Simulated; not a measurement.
# Zn4SO3: a trial structure relaxed, part 2 of 4

The task: take a trial cell of Zn4SO3 to zero force and stress.

DFT PBE, scalar-relativistic, plane waves, PAW. Earlier steps stand in the parts before.

### 4 Spin check on a coarse mesh

input.yaml reads:

```yaml
crystal:
  lattice:
    - [3.4381820307, 0.0, 0.0]
    - [0.0, 3.4381820307, 0.0]
    - [0.0, 0.0, 9.47033506]
  atoms:
    - { symbol: Zn, position: [0.5, 0.0, 0.6118294298] }
    - { symbol: Zn, position: [0.0, 0.5, 0.8395002716] }
    - { symbol: Zn, position: [0.5, 0.0, 0.1604997284] }
    - { symbol: Zn, position: [0.0, 0.5, 0.3881705702] }
    - { symbol: S, position: [0.5, 0.5, 0.0] }
    - { symbol: O, position: [0.0, 0.0, 0.7246033318], spin: 1.0 }
    - { symbol: O, position: [0.0, 0.0, 0.2753966682], spin: 1.0 }
    - { symbol: O, position: [0.5, 0.5, 0.5], spin: 1.0 }
basis:
  ecutwfc: 420
kpoints:
  mp_grid: { grid: [6, 6, 2] }
hamiltonian:
  xc: pbe
scf:
  occupations: { method: gaussian, width: 0.1 }
  lower_state_search: "off"
output:
  forces: true
  stress: true
  eigenvalues: true
  populations: true
magnetization:
  spin_polarized: true
```

On the command line:

```console
$ dft run input.yaml --threads 1 --pin off --max-ram 2560MiB --backend cpu --events-out ev --progress --plain --runs-dir out
```

What it wrote (excerpt; [...] marks lines left out):

```text
[...]
SCF converged after 16 iterations
Magnetization: 0.0000 μB (36.0000 up, 36.0000 down)
Absolute magnetization: 0.0000 μB (∫|ρ↑−ρ↓|, with the PAW one-centre terms)
Spin contamination: 0.0000 ħ² per cell (⟨S²⟩ above its minimum at these occupations)
[...]
Free energy (F): -15882.690914 eV
[...]
E sigma→0 (E₀):  -15882.689255 eV
Entropy (-TS):   -0.003317 eV (-0.415 meV/atom)
Fermi energy:    7.213161 eV
[...]
  P = ⅓ Tr σ = 0.0610 GPa (0.610 kbar)
--- Band table (eV; the first three rows and the last of 40) ---
[...]
--- Löwdin populations: 8 sites ---
  site symbol       q [e]    m [muB]
     0     Zn     10.5997     0.0000
     1     Zn     10.6527     0.0000
     2     Zn     10.6527     0.0000
     3     Zn     10.5997     0.0000
     4      S      7.0833     0.0000
     5      O      7.2288    -0.0000
     6      O      7.2288    -0.0000
     7      O      7.2340    -0.0000
  spilling = 0.010006 (of n_electrons = 72.000000)
```

Run time: 36 s. Hardware: 1 thread of Arm Neoverse V2, shared host; peak memory 0.42 GiB.

Per atom:

| atom | Löwdin electrons |
| --- | --- |
| Zn1 | 10.60 |
| Zn2 | 10.65 |
| Zn3 | 10.65 |
| Zn4 | 10.60 |
| S5 | 7.08 |
| O6 | 7.23 |
| O7 | 7.23 |
| O8 | 7.23 |

The Löwdin counts miss 0.72 of the 72 electrons, which the atomic orbitals do not span, so they are no charges.

The same cell is solved with trial moments on O. The largest site moment that stays is 0.00 μB and the cell's total 0.00 μB. The workflow keeps spin only above 0.25 μB on a site, so the next run goes without spin.

[end of part 2 of 4]
